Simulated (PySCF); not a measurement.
# C₄N₄O₄Ta−: ligand-field states

Aim: compute the ligand-field states of C₄N₄O₄Ta−.

Programs: PySCF 2.14.0, with routines of our own; each step states its level. All values are computed. Atoms count from 0.

## (1) The system as given

13 atoms, charge -1, states of the metal's open shell are computed; geometry from: model geometry, bond lengths from ionic radii.

## (2) Ligand-field states: state-averaged CASSCF

What the job is given:

```
{"job": {"kind": "lf", "basis": {"metal": "x2c-TZVPall", "ligand": "x2c-SVPall"}, "nevpt": true}, "charge": -1, "metal": "Ta", "open_shell": "d2"}
Ta     0.000000     0.000000     0.000000
N      1.137380     1.137380     1.137380
C      1.824427     1.824427     1.824427
O      2.517247     2.517247     2.517248
N     -1.137380    -1.137380     1.137380
C     -1.824427    -1.824427     1.824427
O     -2.517247    -2.517247     2.517248
N     -1.137380     1.137380    -1.137380
C     -1.824427     1.824427    -1.824427
O     -2.517247     2.517247    -2.517248
N      1.137380    -1.137380    -1.137380
C      1.824427    -1.824427    -1.824427
O      2.517247    -2.517247    -2.517248
```

Method: state-averaged CASSCF of the metal d shell, SC-NEVPT2 on the averaged canonical orbitals, state-interaction spin-orbit coupling.

Started as:

```sh
OMP_NUM_THREADS=1 python lf_run.py task.json out
```

One launch serves the whole session: the jobs run in the order shown.

Output:

```text
basis functions 249, electrons 158, active (2e, 5o)
stage 1: DIIS on the effective Fock matrix, level shift 0.30
cycle   1  E = -16269.4512799680  dE = -1.627e+04  max|g| = 1.112e+00
cycle   2  E = -16270.2465235067  dE = -7.952e-01  max|g| = 5.923e-01
cycle   3  E = -16270.5428988980  dE = -2.964e-01  max|g| = 3.070e-01
cycle   4  E = -16270.6341001421  dE = -9.120e-02  max|g| = 8.074e-02
cycle   5  E = -16270.6506772999  dE = -1.658e-02  max|g| = 2.612e-02
cycle   6  E = -16270.6537503060  dE = -3.073e-03  max|g| = 1.636e-02
cycle   7  E = -16270.6548710423  dE = -1.121e-03  max|g| = 8.703e-03
cycle   8  E = -16270.6553164314  dE = -4.454e-04  max|g| = 5.460e-03
cycle   9  E = -16270.6555185798  dE = -2.021e-04  max|g| = 2.802e-03
cycle  10  E = -16270.6555947625  dE = -7.618e-05  max|g| = 1.719e-03
cycle  11  E = -16270.6556253104  dE = -3.055e-05  max|g| = 1.129e-03
cycle  12  E = -16270.6556361368  dE = -1.083e-05  max|g| = 7.694e-04
cycle  13  E = -16270.6556403242  dE = -4.187e-06  max|g| = 4.690e-04
cycle  14  E = -16270.6556418224  dE = -1.498e-06  max|g| = 2.508e-04
cycle  15  E = -16270.6556424092  dE = -5.869e-07  max|g| = 1.767e-04
cycle  16  E = -16270.6556426228  dE = -2.136e-07  max|g| = 9.731e-05
cycle  17  E = -16270.6556426895  dE = -6.665e-08  max|g| = 5.516e-05
cycle  18  E = -16270.6556427104  dE = -2.092e-08  max|g| = 3.038e-05
cycle  19  E = -16270.6556427168  dE = -6.457e-09  max|g| = 1.672e-05
cycle  20  E = -16270.6556427189  dE = -2.043e-09  max|g| = 8.120e-06
converged average energy = -16270.6556427189

 mult deg   label        CASSCF/cm-1   NEVPT2/cm-1
   3   1   3A2                 0.0           0.0
   1   2   1E               7281.0        5761.4
   3   3   3T2             10270.8        9267.5
   1   1   1A1             13264.3       10496.4
   3   3   3T1             14620.5       12101.3
   1   3   1T1             17774.3       14934.3
   1   3   1T2             18480.0       15224.7
   3   3   3T1             21704.1       18837.8
   1   2   1E              24541.3       20961.1
   1   3   1T2             31089.0       24814.6
   1   1   1A1             40347.1       31526.3

spin-orbit levels / cm-1
      0.00  x3  3A2 0.95 3T2 0.04
   5022.00  x2  1E 0.79 3T2 0.13 3T1 0.07
   9685.93  x2  3T2 0.98
   9685.98  x1  3T2 0.98
   9739.59  x1  1A1 0.66 3T1 0.32
   9866.68  x1  3T2 1.00
   9941.28  x2  3T2 0.92 3A2 0.05
   9941.33  x1  3T2 0.92 3A2 0.05
  10056.63  x1  3T2 0.82 1E 0.11 3T1 0.04
  10056.70  x1  3T2 0.82 1E 0.11 3T1 0.04
  12326.62  x1  3T1 0.97
  12326.66  x2  3T1 0.97
  12719.25  x1  3T1 0.86 1E 0.09 1E 0.03
  12719.29  x1  3T1 0.86 1E 0.09 1E 0.03
  12800.24  x1  3T1 0.99
  12800.27  x2  3T1 0.99
  13724.37  x1  3T1 0.61 1A1 0.34 3T1 0.04
  15279.20  x2  1T1 0.94 3T1 0.05
  15279.29  x1  1T1 0.94 3T1 0.05
  15318.20  x1  1T2 0.85 3T1 0.12
  15318.23  x2  1T2 0.85 3T1 0.12
  19377.29  x1  3T1 0.95 3T1 0.05
  19744.46  x1  3T1 0.92 1T1 0.06
  19744.49  x2  3T1 0.92 1T1 0.06
  20122.19  x1  3T1 0.91 3T2 0.05 1E 0.03
  20122.24  x1  3T1 0.91 3T2 0.05 1E 0.03
  20524.64  x1  3T1 0.85 1T2 0.13
  20524.68  x2  3T1 0.85 1T2 0.13
  21977.09  x1  1E 0.93 3T1 0.04
  21977.15  x1  1E 0.93 3T1 0.04
```

It took 57 s on 1 thread of Intel Xeon Platinum 8375C at 2.90GHz, shared host; peak memory 0.81 GiB.

Warnings kept with the result: strongly covalent, metal-shell active space is small for this complex.

From this job:

| quantity | value |
| --- | --- |
| spin-orbit constant ζ | 1176 cm⁻¹ |

Powder susceptibility:

| T (K) | χT (cm³ K/mol) | μ(eff) |
| --- | --- | --- |
| 2 | 0.620 | 2.23 |
| 5 | 0.620 | 2.23 |
| 10 | 0.620 | 2.23 |
| 20 | 0.621 | 2.23 |
| 30 | 0.622 | 2.23 |
| 50 | 0.624 | 2.23 |
| 75 | 0.626 | 2.24 |
| 100 | 0.628 | 2.24 |
| 150 | 0.632 | 2.25 |
| 200 | 0.636 | 2.25 |
| 250 | 0.640 | 2.26 |
| 300 | 0.644 | 2.27 |

## (3) Ligand-field states: state-averaged CASSCF (soc bare)

The job, as its differences from that of step 2:

```diff
@@ -1,2 +1,2 @@
-{"job": {"kind": "lf", "basis": {"metal": "x2c-TZVPall", "ligand": "x2c-SVPall"}, "nevpt": true}, "charge": -1, "metal": "Ta", "open_shell": "d2"}
+{"job": {"kind": "lf", "basis": {"metal": "x2c-TZVPall", "ligand": "x2c-SVPall"}, "nevpt": true, "soc": "bare"}, "charge": -1, "metal": "Ta", "open_shell": "d2"}
 Ta     0.000000     0.000000     0.000000
```

Level: state-averaged CASSCF of the metal d shell, SC-NEVPT2 on the averaged canonical orbitals, state-interaction spin-orbit coupling.

Output:

```text
basis functions 249, electrons 158, active (2e, 5o)
stage 1: DIIS on the effective Fock matrix, level shift 0.30
cycle   1  E = -16269.4512799680  dE = -1.627e+04  max|g| = 1.112e+00
cycle   2  E = -16270.2465235067  dE = -7.952e-01  max|g| = 5.923e-01
cycle   3  E = -16270.5428988980  dE = -2.964e-01  max|g| = 3.070e-01
cycle   4  E = -16270.6341001421  dE = -9.120e-02  max|g| = 8.074e-02
cycle   5  E = -16270.6506772999  dE = -1.658e-02  max|g| = 2.612e-02
cycle   6  E = -16270.6537503060  dE = -3.073e-03  max|g| = 1.636e-02
cycle   7  E = -16270.6548710423  dE = -1.121e-03  max|g| = 8.703e-03
cycle   8  E = -16270.6553164314  dE = -4.454e-04  max|g| = 5.460e-03
cycle   9  E = -16270.6555185798  dE = -2.021e-04  max|g| = 2.802e-03
cycle  10  E = -16270.6555947625  dE = -7.618e-05  max|g| = 1.719e-03
cycle  11  E = -16270.6556253104  dE = -3.055e-05  max|g| = 1.129e-03
cycle  12  E = -16270.6556361368  dE = -1.083e-05  max|g| = 7.694e-04
cycle  13  E = -16270.6556403242  dE = -4.187e-06  max|g| = 4.690e-04
cycle  14  E = -16270.6556418224  dE = -1.498e-06  max|g| = 2.508e-04
cycle  15  E = -16270.6556424092  dE = -5.869e-07  max|g| = 1.767e-04
cycle  16  E = -16270.6556426228  dE = -2.136e-07  max|g| = 9.731e-05
cycle  17  E = -16270.6556426895  dE = -6.665e-08  max|g| = 5.516e-05
cycle  18  E = -16270.6556427104  dE = -2.092e-08  max|g| = 3.038e-05
cycle  19  E = -16270.6556427168  dE = -6.457e-09  max|g| = 1.672e-05
cycle  20  E = -16270.6556427189  dE = -2.043e-09  max|g| = 8.120e-06
converged average energy = -16270.6556427189

 mult deg   label        CASSCF/cm-1   NEVPT2/cm-1
   3   1   3A2                 0.0           0.0
   1   2   1E               7281.0        5761.4
   3   3   3T2             10270.8        9267.5
   1   1   1A1             13264.3       10496.4
   3   3   3T1             14620.5       12101.3
   1   3   1T1             17774.3       14934.3
   1   3   1T2             18480.0       15224.7
   3   3   3T1             21704.1       18837.8
   1   2   1E              24541.3       20961.1
   1   3   1T2             31089.0       24814.6
   1   1   1A1             40347.1       31526.3

spin-orbit levels / cm-1
      0.00  x3  3A2 0.92 3T2 0.07
   4710.26  x2  1E 0.73 3T2 0.17 3T1 0.10
   9490.77  x1  1A1 0.60 3T1 0.38
   9980.81  x2  3T2 0.97
   9980.86  x1  3T2 0.97
  10079.98  x1  3T2 1.00
  10235.64  x2  3T2 0.88 3A2 0.07
  10235.69  x1  3T2 0.88 3A2 0.07
  10501.80  x1  3T2 0.76 1E 0.14 3T1 0.06
  10501.86  x1  3T2 0.76 1E 0.14 3T1 0.06
  12604.47  x1  3T1 0.95
  12604.52  x2  3T1 0.95
  13071.31  x1  3T1 0.98
  13071.34  x2  3T1 0.98
  13121.71  x1  3T1 0.80 1E 0.12 1E 0.05
  13121.74  x1  3T1 0.80 1E 0.12 1E 0.05
  14210.95  x1  3T1 0.52 1A1 0.40 3T1 0.06
  15398.19  x1  1T2 0.81 3T1 0.15
  15398.22  x2  1T2 0.81 3T1 0.15
  15482.61  x2  1T1 0.92 3T1 0.07
  15482.70  x1  1T1 0.92 3T1 0.07
  20036.71  x1  3T1 0.92 3T1 0.07
  20400.23  x1  3T1 0.88 1T1 0.08
  20400.26  x2  3T1 0.88 1T1 0.08
  20700.17  x1  3T1 0.89 3T2 0.07
  20700.22  x1  3T1 0.89 3T2 0.07
  21236.96  x1  3T1 0.80 1T2 0.17
  21237.00  x2  3T1 0.80 1T2 0.17
  22501.67  x1  1E 0.91 3T1 0.06
  22501.73  x1  1E 0.91 3T1 0.06
```

It took 39 s on 1 thread of Intel Xeon Platinum 8375C at 2.90GHz, shared host; peak memory 0.82 GiB.

Warnings kept with the result: strongly covalent, metal-shell active space is small for this complex.

From this job:

| quantity | value |
| --- | --- |
| spin-orbit constant ζ | 1515 cm⁻¹ |

Powder susceptibility:

| T (K) | χT (cm³ K/mol) | μ(eff) |
| --- | --- | --- |
| 2 | 0.534 | 2.07 |
| 20 | 0.535 | 2.07 |
| 100 | 0.542 | 2.08 |
| 300 | 0.558 | 2.11 |

## (4) Ligand-field states: state-averaged CASSCF (basis 6-311G)

The job, as its differences from that of step 3:

```diff
@@ -1,2 +1,2 @@
-{"job": {"kind": "lf", "basis": {"metal": "x2c-TZVPall", "ligand": "x2c-SVPall"}, "nevpt": true, "soc": "bare"}, "charge": -1, "metal": "Ta", "open_shell": "d2"}
+{"job": {"kind": "lf", "basis": "6-311G", "nevpt": true, "max_cycle": 52}, "charge": -1, "metal": "Ta", "open_shell": "d2"}
 Ta     0.000000     0.000000     0.000000
```

Level: state-averaged CASSCF of the metal shell.

Output:

```text
KeyError: 'Element ta (Z=73) not found in basis 6-311G version 0'
```

It took 0.01 s on 1 thread of Intel Xeon Platinum 8375C at 2.90GHz, shared host.

Diagnosis: The basis 6-311G has no functions for an element of the molecule, so the input was refused before any integral. Cure: choose a basis that covers all elements.

## (5) The runs side by side

From the NEVPT2 states (cm⁻¹; the spread is that of the fitted one-electron ligand-field levels):

| step | setting | ground state | next state | orbital spread | Racah B | ζ | μ(eff), 300 K |
| --- | --- | --- | --- | --- | --- | --- | --- |
| 2 | as given | 3A2 | 1E at 5761 | 8487 | 211 | 1176 | 2.27 |
| 3 | soc bare | 3A2 | 1E at 5761 | 8487 | 211 | 1515 | 2.11 |

## (6) What came out

| quantity | value |
| --- | --- |
| spin-orbit constant ζ (step 2, state-averaged CASSCF) | 1176 cm⁻¹ |
| ground multiplicity, μ(eff) at 300 K (step 2, 4 donors at 1.97 Å) | 3, 2.27 μB |
| ground multiplicity, μ(eff) at 300 K (step 3, 4 donors at 1.97 Å) | 3, 2.11 μB |
| runs | 1 failed, 0 ended on unsound input |

**Reading.** In step 2 ζ is 49 % of the free ion's 2382 cm⁻¹: an effective value, diluted by mixing with the ligands. In step 2, χT goes from 0.62 at 2 K to 0.64 cm³ K/mol at 300 K: nearly flat, so one level governs the whole range. The bare spin-orbit operator lacks the screening by other electrons, so its ζ comes out too large. The bonding is strongly covalent, and an active space of the metal's shell alone is small for it, so these values are rough.
